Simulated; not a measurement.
# AlB2Sb3: from a guess to a relaxed structure, part 3 of 3

Where does this trial cell of AlB2Sb3 go when cell and atoms are let free?

DFT PBE, scalar-relativistic, plane waves, PAW. The steps go on from the part before.

### Step 4. Final relaxation

The end of the coarse run is made exact in the group found at a tolerance of 0.06 Å and reduced to its primitive cell.

File input.yaml:

```yaml
crystal:
  lattice:
    - [-1.9612445277, 1.9612445277, 8.556133308]
    - [1.9612445277, -1.9612445277, 8.556133308]
    - [1.9612445277, 1.9612445277, -8.556133308]
  atoms:
    - { symbol: Al, position: [0.0, 0.0, 0.0] }
    - { symbol: B, position: [0.675813427, 0.675813427, 0.0] }
    - { symbol: B, position: [0.324186573, 0.324186573, 0.0] }
    - { symbol: Sb, position: [0.25, 0.75, 0.5] }
    - { symbol: Sb, position: [0.8990145202, 0.3990145202, 0.5] }
    - { symbol: Sb, position: [0.6009854798, 0.1009854798, 0.5] }
basis:
  ecutwfc: 420
kpoints:
  mp_grid: { grid: [12, 12, 12] }
hamiltonian:
  xc: pbe
scf:
  occupations: { method: gaussian, width: 0.01 }
output:
  forces: true
  stress: true
  eigenvalues: true
  write_density: true
  write_potential: true
  elf: true
  volumetric_format: npy
relax:
  adjacent_minimum: "off"
  f_tol: 0.01
  max_steps: 80
  cell: { stress_tol: 0.05 }
```

Launch:

```
$ dft run input.yaml --threads 1 --pin off --max-ram 2560MiB --backend cpu --events-out ev --progress --plain --runs-dir out
```

The program printed:

```text
Warning: RAYON_NUM_THREADS=1 ignored (pool sized by the plan → 1); use --threads N
basis.fft_grid_basis auto: the FFT boxes are laid along the combinations [[1, -1, 0], [0, 1, 0], [1, 0, 1]] of the cell's own vectors, 5.547, 8.994 and 3.922 Å long. The dense box has 40×64×27 points. Along the cell's own vectors, as sized, it would have 64×64×64, 3.79 times as many. Of the 8 symmetry operations that the crystal satisfies within crystal.symmetry.tolerance (time reversal apart; of a slab, those that keep its plane) the dense box along the cell's own vectors carries 8, and the one as laid loses 7 of those. basis.fft_grid_basis: typed keeps the cell's own vectors: state it where this run's energies or levels are differenced outside the engine with another run's, or held beside a run that keeps those vectors. Those combinations have planes normal to reciprocal vector 3, as the cell's own vectors have. Each planar average written beside output.write_density, output.write_potential has a row for each plane of the box: 27. The volumetric files lie along those combinations, not along the cell's own vectors: a cube or XSF file states them, and fields.json those of NumPy files.
Engine: dft, x86_64-unknown-linux-gnu
Pseudopotentials: kind: paw
Pseudopotential: Al, paw, valence charge 3, recommended cutoff 420 eV (normal), Al.paw
Pseudopotential: B, paw, valence charge 3, recommended cutoff 420 eV (normal), B.paw
Pseudopotential: Sb, paw, valence charge 15, recommended cutoff 420 eV (normal), Sb.paw
Functional definition: PBE
  parameter kappa = 0.804
  parameter beta = 0.06672455060314922
  exchange = pbe_x(kappa = kappa, mu = beta*pi^2/3)
  correlation = pbe_c(beta = beta)
Crystal: 6 atoms, lattice volume = 131.644 Å³
Basis set: ecut = 420 eV, 2553 PW (Γ), FFT grids on a1−a2, a2, a1+a3, exchange–correlation on 80×128×54 points (8 copies of the dense FFT grid, shifted against one another)
Bands: 33, of which v1, the nominal top of the filled ones, is band 27 counted from 1 (26 counted from 0)
Symmetry: 8 space group operations
Space group: I-4m2 (ITA 119), of the structure as read, at distance tolerance 5.1e-5 Å
k-points: 163 of 1728 (time reversal used)
Non-local potential: Al, projectors of the file, l = 0: 2, l = 1: 2, l = 2: 1
Non-local potential: B, projectors of the file, l = 0: 2, l = 1: 2, l = 2: 1
Non-local potential: Sb, projectors of the file, l = 0: 2, l = 1: 2, l = 2: 2, l = 3: 2
PAW form: soft (Blöchl's): semilocal exchange-correlation on the pseudo side does not see the compensation charge
PAW one-centre angular grid: Al, 110 points (default); XC on 64 Gauss nodes
PAW one-centre angular grid: B, 110 points (default); XC on 64 Gauss nodes
PAW one-centre angular grid: Sb, 590 points (default); XC on 64 Gauss nodes
Initial density: superposition of atomic densities (neutral atoms: chi_scale 0, normalization atom), corrected by the library's trained network
Initial wavefunctions: pseudopotential atomic-orbital guess
Functional: x = pbe(κ = 0.804, μ = 0.2195149727645171), c = pbe(β = 0.06672455060314922)
SCF iter   1: F=—  HF=-20300.804742 eV  |F-HF|=—  |Δ(HF+E_count)|=         —  Δρ=3.21e-3  dr2=3.30e-2  ethr=1.77e-3  ⟨swp⟩=7.3  Hψ=24654  notcnv=0
preconditioner: auto → Resta (q_TF=auto, 2.352 Å⁻¹)  ε∞=4.9  [insulator: Δε(μ)=0.307 eV  Ē_g=8.048 eV  σ=0.010 eV  W_gap=1.00  n_scr=26 (ndim 8)  ℏωp=15.9 eV  f_vac=0.006  D(μ)=0.00/eV (n_scr^D=0)  ε∞_Penn≈4.9]
SCF iter   2: F=—  HF=-20300.797275 eV  |F-HF|=—  |Δ(HF+E_count)|=   7.47e-3  Δρ=1.22e-3  dr2=3.09e-3  ethr=6.12e-5  ⟨swp⟩=3.8  Hψ=12059  notcnv=0  defer=295
SCF iter   3: F=—  HF=-20300.796812 eV  |F-HF|=—  |Δ(HF+E_count)|=   4.63e-4  Δρ=5.07e-4  dr2=5.06e-4  ethr=5.72e-6  ⟨swp⟩=2.3  Hψ=7292  notcnv=0  defer=295
SCF iter   4: F=—  HF=-20300.796870 eV  |F-HF|=—  |Δ(HF+E_count)|=   5.77e-5  Δρ=1.48e-4  dr2=4.37e-5  ethr=9.37e-7  ⟨swp⟩=2.0  Hψ=7255  notcnv=0  defer=295
SCF iter   5: F=—  HF=-20300.796934 eV  |F-HF|=—  |Δ(HF+E_count)|=   6.40e-5  Δρ=5.00e-5  dr2=6.33e-6  ethr=8.09e-8  ⟨swp⟩=2.0  Hψ=7020  notcnv=0  defer=295
SCF iter   6: F=—  HF=-20300.796940 eV  |F-HF|=—  |Δ(HF+E_count)|=   6.68e-6  Δρ=1.19e-5  dr2=2.37e-7  ethr=1.17e-8  ⟨swp⟩=2.0  Hψ=7039  notcnv=0  defer=295
SCF iter   7: F=-20300.796940 eV  HF=-20300.796940 eV  |F-HF|=1.23e-8  |Δ(HF+E_count)|=   2.10e-7  Δρ=3.86e-6  dr2=2.07e-8  ethr=1.85e-10  ⟨swp⟩=14.5  Hψ=41231  notcnv=0
SCF 1 converged in 7 iterations: F = -20300.796940 eV  dr2 = 2.07e-8
relax step   1: F+E_penalty+E_count = -20300.79694047 eV  Δ(F+E_penalty+E_count) = +0.000e0 eV  max|allowed force component| = 1.157e-2 eV/Å  Δτ_max = 0.0000 Å  P = -0.001 GPa  Ω = 131.644 Å³  (7 SCF iters, dr2 threshold 1.00e-7 eV, accepted)
Crystal: 6 atoms, lattice volume = 131.623 Å³
Basis set: ecut = 420 eV, 2561 PW (Γ), FFT grids on a1−a2, a2, a1+a3, exchange–correlation on 80×128×54 points (8 copies of the dense FFT grid, shifted against one another)
Initial density: handed on by an earlier stage of this run
Initial wavefunctions: those handed on with the density
iter 1 solved again at ethr=2.18e-7 eV; its pass at ethr=3.10e-3 eV (dr2=1.18e-4 eV) is discarded
SCF iter   1: F=—  HF=-20300.796780 eV  |F-HF|=—  |Δ(HF+E_count)|=         —  Δρ=3.01e-4  dr2=8.96e-5  ethr=2.18e-7  ⟨swp⟩=3.1  Hψ=31348  notcnv=0
preconditioner: auto → Resta (q_TF=auto, 2.352 Å⁻¹)  ε∞=4.9  [insulator: Δε(μ)=0.264 eV  Ē_g=8.050 eV  σ=0.010 eV  W_gap=1.00  n_scr=26 (ndim 8)  ℏωp=15.9 eV  f_vac=0.004  D(μ)=0.00/eV (n_scr^D=0)  ε∞_Penn≈4.9]
SCF iter   2: F=—  HF=-20300.796783 eV  |F-HF|=—  |Δ(HF+E_count)|=   2.53e-6  Δρ=1.70e-4  dr2=3.05e-5  ethr=1.66e-7  ⟨swp⟩=1.0  Hψ=5380  notcnv=0
SCF iter   3: F=—  HF=-20300.796810 eV  |F-HF|=—  |Δ(HF+E_count)|=   2.77e-5  Δρ=2.77e-5  dr2=1.39e-6  ethr=5.65e-8  ⟨swp⟩=2.0  Hψ=6983  notcnv=0
SCF iter   4: F=—  HF=-20300.796810 eV  |F-HF|=—  |Δ(HF+E_count)|=   8.11e-8  Δρ=8.73e-6  dr2=9.66e-8  ethr=2.57e-9  ⟨swp⟩=2.0  Hψ=8961  notcnv=0
SCF iter   5: F=-20300.796810 eV  HF=-20300.796810 eV  |F-HF|=3.71e-9  |Δ(HF+E_count)|=   8.76e-8  Δρ=2.26e-6  dr2=7.88e-9  ethr=1.44e-10  ⟨swp⟩=8.3  Hψ=32440  notcnv=0
SCF 2 converged in 5 iterations: F = -20300.796810 eV  dr2 = 7.88e-9
relax step   2: F+E_penalty+E_count = -20300.79681048 eV  Δ(F+E_penalty+E_count) = +1.300e-4 eV  max|allowed force component| = 3.745e-2 eV/Å  Δτ_max = 0.0038 Å  P = +0.001 GPa  Ω = 131.623 Å³  energy of the carried Pulay correction = +8.330e-6 eV  (5 SCF iters, dr2 threshold 7.78e-8 eV, rejected (line search))
Crystal: 6 atoms, lattice volume = 131.631 Å³
iter 1 solved again at ethr=9.04e-8 eV; its pass at ethr=3.10e-3 eV (dr2=4.88e-5 eV) is discarded
SCF iter   1: F=—  HF=-20300.797152 eV  |F-HF|=—  |Δ(HF+E_count)|=         —  Δρ=2.00e-4  dr2=3.96e-5  ethr=9.04e-8  ⟨swp⟩=3.1  Hψ=30482  notcnv=0
preconditioner: auto → Resta (q_TF=auto, 2.352 Å⁻¹)  ε∞=4.9  [insulator: Δε(μ)=0.253 eV  Ē_g=8.051 eV  σ=0.010 eV  W_gap=1.00  n_scr=26 (ndim 8)  ℏωp=15.9 eV  f_vac=0.004  D(μ)=0.00/eV (n_scr^D=0)  ε∞_Penn≈4.9]
SCF iter   2: F=—  HF=-20300.797153 eV  |F-HF|=—  |Δ(HF+E_count)|=   1.71e-6  Δρ=1.06e-4  dr2=1.13e-5  ethr=7.34e-8  ⟨swp⟩=1.1  Hψ=5424  notcnv=0
SCF iter   3: F=—  HF=-20300.797151 eV  |F-HF|=—  |Δ(HF+E_count)|=   2.27e-6  Δρ=2.57e-5  dr2=1.05e-6  ethr=2.10e-8  ⟨swp⟩=2.0  Hψ=6782  notcnv=0
SCF iter   4: F=—  HF=-20300.797175 eV  |F-HF|=—  |Δ(HF+E_count)|=   2.40e-5  Δρ=5.44e-6  dr2=3.93e-8  ethr=1.94e-9  ⟨swp⟩=2.5  Hψ=8045  notcnv=0
SCF iter   5: F=—  HF=-20300.797175 eV  |F-HF|=—  |Δ(HF+E_count)|=   3.02e-8  Δρ=1.16e-6  dr2=2.47e-9  ethr=7.28e-11  ⟨swp⟩=2.0  Hψ=7333  notcnv=0
SCF iter   6: F=—  HF=-20300.797175 eV  |F-HF|=—  |Δ(HF+E_count)|=   1.66e-9  Δρ=4.25e-7  dr2=3.43e-10  ethr=4.58e-12  ⟨swp⟩=2.0  Hψ=8965  notcnv=0
SCF iter   7: F=-20300.797175 eV  HF=-20300.797175 eV  |F-HF|=3.27e-11  |Δ(HF+E_count)|=  2.04e-10  Δρ=1.16e-7  dr2=2.38e-11  ethr=1.00e-12  ⟨swp⟩=6.7  Hψ=25215  notcnv=0
SCF 3 converged in 7 iterations: F = -20300.797175 eV  dr2 = 2.38e-11
relax step   3: F+E_penalty+E_count = -20300.79717514 eV  Δ(F+E_penalty+E_count) = -2.347e-4 eV  max|allowed force component| = 9.874e-4 eV/Å  Δτ_max = 0.0008 Å  P = -0.001 GPa  Ω = 131.631 Å³  energy of the carried Pulay correction = +5.124e-6 eV  (7 SCF iters, accepted)
Initial wavefunctions: pseudopotential atomic-orbital guess (no wavefunctions were taken with the density)
iter 1 solved again at ethr=6.71e-7 eV; its pass at ethr=3.10e-3 eV (dr2=3.62e-4 eV) is discarded
SCF iter   1: F=—  HF=-20300.797145 eV  |F-HF|=—  |Δ(HF+E_count)|=         —  Δρ=4.63e-6  dr2=2.79e-8  ethr=6.71e-7  ⟨swp⟩=3.0  Hψ=37747  notcnv=0
eigensolver tolerance schedule: the retry pair's looser diagonalisation over-reported the residual by 12981.69 of it (diagonalisation noise at an unbounded share of the residual, at the tolerance the schedule requests for it); recorded, not acted on — ethr = c·dr2/N_el stays at c = 1.0e-1
SCF iter   2: F=—  HF=-20300.797173 eV  |F-HF|=—  |Δ(HF+E_count)|=   2.79e-5  Δρ=2.60e-6  dr2=1.02e-8  ethr=5.17e-11  ⟨swp⟩=3.8  Hψ=12439  notcnv=0
SCF iter   3: F=—  HF=-20300.797173 eV  |F-HF|=—  |Δ(HF+E_count)|=  6.77e-10  Δρ=1.77e-6  dr2=3.48e-9  ethr=1.88e-11  ⟨swp⟩=1.4  Hψ=5873  notcnv=0
SCF iter   4: F=—  HF=-20300.797173 eV  |F-HF|=—  |Δ(HF+E_count)|=   1.46e-9  Δρ=5.32e-7  dr2=3.71e-10  ethr=6.45e-12  ⟨swp⟩=2.0  Hψ=6896  notcnv=0
SCF iter   5: F=-20300.797173 eV  HF=-20300.797173 eV  |F-HF|=7.28e-12  |Δ(HF+E_count)|=  1.06e-10  Δρ=6.67e-8  dr2=4.37e-12  ethr=1.00e-12  ⟨swp⟩=5.0  Hψ=28009  notcnv=0
SCF 4 converged in 5 iterations: F = -20300.797173 eV  dr2 = 4.37e-12
relax step   4: F+E_penalty+E_count = -20300.79717267 eV  Δ(F+E_penalty+E_count) = +2.475e-6 eV  max|allowed force component| = 9.874e-4 eV/Å  Δτ_max = 0.0000 Å  P = -0.001 GPa  Ω = 131.631 Å³  stress off target by 1.29e-3 GPa  SCF on the basis re-selected at this cell (its energy is not comparable with the rows above)  (5 SCF iters)
basis re-selected at this cell: Δ(F+E_penalty+E_count) = +2.475e-6 eV, ΔP = -0.000 GPa vs the last step (what re-selecting the basis moved, of the pressure what is left beyond the Pulay correction that the steps carried, after the strain that the cell walked since its last selection, with what the two solves' SCF thresholds leave and, on support functions, any second-order correction that the steps lacked; it is no measure of the basis error at this ecutwfc). This SCF's stress stands 1.29e-3 GPa from its target on what of the cell is left free (relax.cell.stress_tol is 5.00e-2 GPa) and its largest allowed force component is 9.87e-4 eV/Å (relax.f_tol is 1.00e-2 eV/Å): within both
SCF converged after 5 iterations
Free energy (F): -20300.797173 eV
Harris-Foulkes:  -20300.797173 eV  (|F-HF|=7.28e-12)
Internal energy: -20300.797173 eV  (E = F + TS)
E sigma→0 (E₀):  -20300.797173 eV
Fermi energy:    9.106441 eV
--- Per-component energies (eV) ---
  E_band       = -530.722646
  E_kinetic    = 734.232692
  E_local      = -5410.362021  (includes V_loc(G=0)·N_el)
  E_nonlocal   = 1127.162694
  E_hartree    = 2456.751796
  E_xc         = -515.736684
  E_vxc        = -389.658237  (∫ρ·V_xc dr)
  E_paw        = -14358.104527  (= ΣΔE_a)
  E_vpaw       = -1505.601475  (= ΣTr[D̂ρ^β])
  E_aug_tail   = -0.000011  (compensation charges beyond the density's cutoff)
  E_ewald      = -4334.741110
  E_smearing   = -0.000000  (= −TS)
  E_closure    = -0.000000  (closes the sum)
  Σ components = -20300.797173   (vs F -20300.797173, Δ=0.00e0)
--- Forces (eV/Å), atoms counted from 1 ---
  atom   1  Al    -0.00000000     0.00000000     0.00000000
  atom   2  B     -0.00000000    -0.00000000    -0.00098743
  atom   3  B     -0.00000000     0.00000000     0.00098743
  atom   4  Sb     0.00000000    -0.00000000    -0.00000000
  atom   5  Sb     0.00000000    -0.00000000     0.00028283
  atom   6  Sb     0.00000000    -0.00000000    -0.00028283
  max |Σ_I F_I| component: 2.52e-17 eV/Å
--- Stress (GPa, compression-positive) ---
       -0.001291       0.000000      -0.000000
        0.000000      -0.001291       0.000000
       -0.000000       0.000000       0.000277
  P = ⅓ Tr σ = -0.0008 GPa (-0.008 kbar)
--- Band table (eV; the first three rows and the last of 163) ---
  k-point 0: bands = ["-20.5640", "-20.5640", "-20.5593", "-20.5567", "-20.5196", "-20.2148", "-20.2139", "-20.2128", "-20.2128", "-20.1934", "-20.1934", "-20.1791", "-20.1787", "-20.1659", "-20.1654", "-4.0097", "-2.3964", "-1.6341", "3.0928", "3.5655", "5.3717", "5.3717", "6.4711", "6.4711", "8.4142", "8.9798", "8.9798", "9.2328", "9.3963", "10.1257", "10.5354", "11.3021", "11.3021"]
  k-point 1: bands = ["-20.5643", "-20.5643", "-20.5587", "-20.5548", "-20.5201", "-20.2141", "-20.2135", "-20.2125", "-20.2122", "-20.1939", "-20.1936", "-20.1782", "-20.1777", "-20.1664", "-20.1659", "-3.8930", "-2.3021", "-1.5601", "2.9549", "3.3778", "5.1780", "5.3094", "6.1636", "6.2113", "8.0809", "8.1386", "8.5045", "9.8477", "9.9331", "10.6496", "10.9539", "10.9825", "11.6949"]
  k-point 2: bands = ["-20.5652", "-20.5649", "-20.5570", "-20.5499", "-20.5216", "-20.2144", "-20.2139", "-20.2095", "-20.2090", "-20.1950", "-20.1941", "-20.1755", "-20.1751", "-20.1677", "-20.1673", "-3.5460", "-2.0298", "-1.3589", "2.5626", "2.9650", "4.7171", "4.8463", "5.9443", "5.9466", "6.8717", "7.3192", "7.7153", "10.3421", "10.9469", "11.1883", "11.6101", "12.0211", "12.1394"]
  k-point 162: bands = ["-20.5640", "-20.5640", "-20.5593", "-20.5567", "-20.5196", "-20.2148", "-20.2140", "-20.2129", "-20.2129", "-20.1934", "-20.1934", "-20.1789", "-20.1788", "-20.1660", "-20.1653", "-3.8677", "-3.0026", "-0.7087", "1.4639", "5.2740", "5.2740", "5.9870", "6.4195", "6.8369", "6.8369", "8.3357", "8.3357", "9.3714", "9.5137", "10.2228", "10.4681", "11.9426", "12.4047"]
--- Relaxed structure (3 steps of the walk, 2 accepted, 1 SCFs on fresh bases) ---
  F+E_penalty+E_count = -20300.79717267 eV   max|allowed force component| = 9.874e-4 eV/Å   (the final SCF, on the basis selected at the relaxed cell)
  cell:  # Å, volume = 131.6313 Å³
    - [-1.959213295943463, 1.959213295943463, 8.573059017176448]
    - [1.959213295943463, -1.959213295943463, 8.573059017176448]
    - [1.959213295943463, 1.959213295943463, -8.573059017176448]
  atoms:
    - { symbol: Al, position: [-1.0559697679789894e-21, -1.0559697679789537e-21, 3.529040178257845e-35] }
    - { symbol: B, position: [0.6757968423127941, 0.6757968423127941, 1.6551326083288174e-34] }
    - { symbol: B, position: [0.32420315768720576, 0.32420315768720576, 1.2325694739083504e-35] }
    - { symbol: Sb, position: [0.25, 0.75, 0.5] }
    - { symbol: Sb, position: [0.8990600661757777, 0.3990600661757777, 0.5000000000000001] }
    - { symbol: Sb, position: [0.6009399338242224, 0.1009399338242222, 0.5] }
```

Run time: 3.3 min. Hardware: 1 thread of Intel Xeon Platinum 8488C (Sapphire Rapids), shared host; peak memory 0.85 GiB.

Step by step:

```csv
step,energy from step 1 (eV/cell),largest force component (eV/Å),pressure (GPa),volume (Å³)
1,0.0000,0.0116,0.00,131.64
2,0.0001,0.0374,0.00,131.62
3,-0.0002,0.0010,0.00,131.63
4,-0.0002,0.0010,0.00,131.63
```

Step 1 is the start. Step 4 repeats the geometry before it on a plane-wave basis chosen anew for that cell, so its energy need not be comparable with the rows above. Step 2 was tried and not accepted.

Lengths and angles in the start's conventional setting:

|  | before | after | change |
| --- | --- | --- | --- |
| a (Å) | 3.922 | 3.918 | -0.1 % |
| b (Å) | 3.922 | 3.918 | -0.1 % |
| c (Å) | 17.112 | 17.146 | +0.2 % |
| volume (Å³/atom) | 21.94 | 21.94 | 0.0 % |
| shortest distance (Å) | 2.336 | 2.336 | 0.0 % |
| space group (0.01 Å) | I-4m2 | I-4m2 | same |

The run keeps the 8 symmetry operations of the start, so it could not have lowered the symmetry.

Axes a, b and c in the maps are those of this run's conventional cell (a, b, c = 3.918, 3.918, 17.146 Å).

Density in a lattice plane of the grid's cell (edges 3.92 and 17.15 Å, at 0.000 of the third edge), which holds Al and B and Sb.

Values in e/Å³, 12 rows by 6 columns:
```
 0.16  0.32  1.83 13.43  1.84  0.32
 0.03  0.07  0.21  0.35  0.21  0.07
 0.17  0.10  0.03  0.02  0.03  0.10
 0.35  0.59  0.34  0.35  0.34  0.59
 0.09  0.21  1.80 13.43  1.79  0.21
 0.02  0.03  0.08  0.11  0.08  0.03
 0.09  0.06  0.03  0.02  0.03  0.06
 0.35  0.51  0.21  0.15  0.21  0.51
 0.17  0.30  2.66 23.22  2.66  0.30
 0.03  0.04  0.10  0.15  0.10  0.04
 0.16  0.10  0.04  0.02  0.04  0.10
 0.06  0.14  0.16  0.11  0.16  0.14
```
Columns run along the first of these edges and rows up along the second, over one cell in 6 and 12 even steps from the bottom left corner. Atoms in the plane (fractional): Al at (0.00, 0.00), B at (0.00, 0.68), B at (0.00, 0.32), Sb at (0.50, 0.25), Sb at (0.50, 0.90), Sb at (0.50, 0.60).

ELF in the same plane.

Values, 12 rows by 6 columns:
```
0.40 0.71 0.24 0.00 0.24 0.71
0.03 0.15 0.39 0.36 0.39 0.15
0.47 0.26 0.03 0.01 0.03 0.26
0.02 0.72 0.61 0.36 0.61 0.72
0.20 0.41 0.24 0.00 0.24 0.41
0.01 0.05 0.25 0.40 0.25 0.05
0.20 0.12 0.03 0.01 0.03 0.12
0.02 0.58 0.55 0.35 0.55 0.58
0.47 0.56 0.17 0.00 0.17 0.56
0.03 0.05 0.23 0.35 0.23 0.05
0.40 0.27 0.06 0.01 0.06 0.27
0.29 0.22 0.64 0.40 0.64 0.22
```
Columns run along the first of these edges and rows up along the second, over one cell in 6 and 12 even steps from the bottom left corner. Atoms in the plane (fractional): Al at (0.00, 0.00), B at (0.00, 0.68), B at (0.00, 0.32), Sb at (0.50, 0.25), Sb at (0.50, 0.90), Sb at (0.50, 0.60).

Both are smooth fields of the valence electrons: close to the nuclei they are not physical.

Outside the cores ELF peaks at 0.92 on the Al–Sb line, 1.0 Å from Al; 0.88 on the B–Sb line, 0.9 Å from B.

### Step 5. Results

The summary covers parts 1 to 3. Changes of volume or cell count from the first structure of part 1.

```
                              quantity                                                                       value
symmetry at the end (tolerance 0.02 Å)                                                 space group I-4m2 (No. 119)
                     conventional cell  a = 3.918 Å, b = 3.918 Å, c = 17.146 Å, α = 90.00°, β = 90.00°, γ = 90.00°
                                volume                                                               21.94 Å³/atom
              energy over the elements                                                               +0.33 eV/atom
                       gap on the mesh                                                                     0.25 eV
```

The space group I-4m2 (No. 119) is kept, and the volume per atom grows by 8.5 % from the first guess. The formation energy is positive, so the separate elements lie lower. No finished test with a distortion of lower symmetry is shown, so the end may be a saddle point. Spin-orbit coupling is left out, which matters for the bands of Sb.
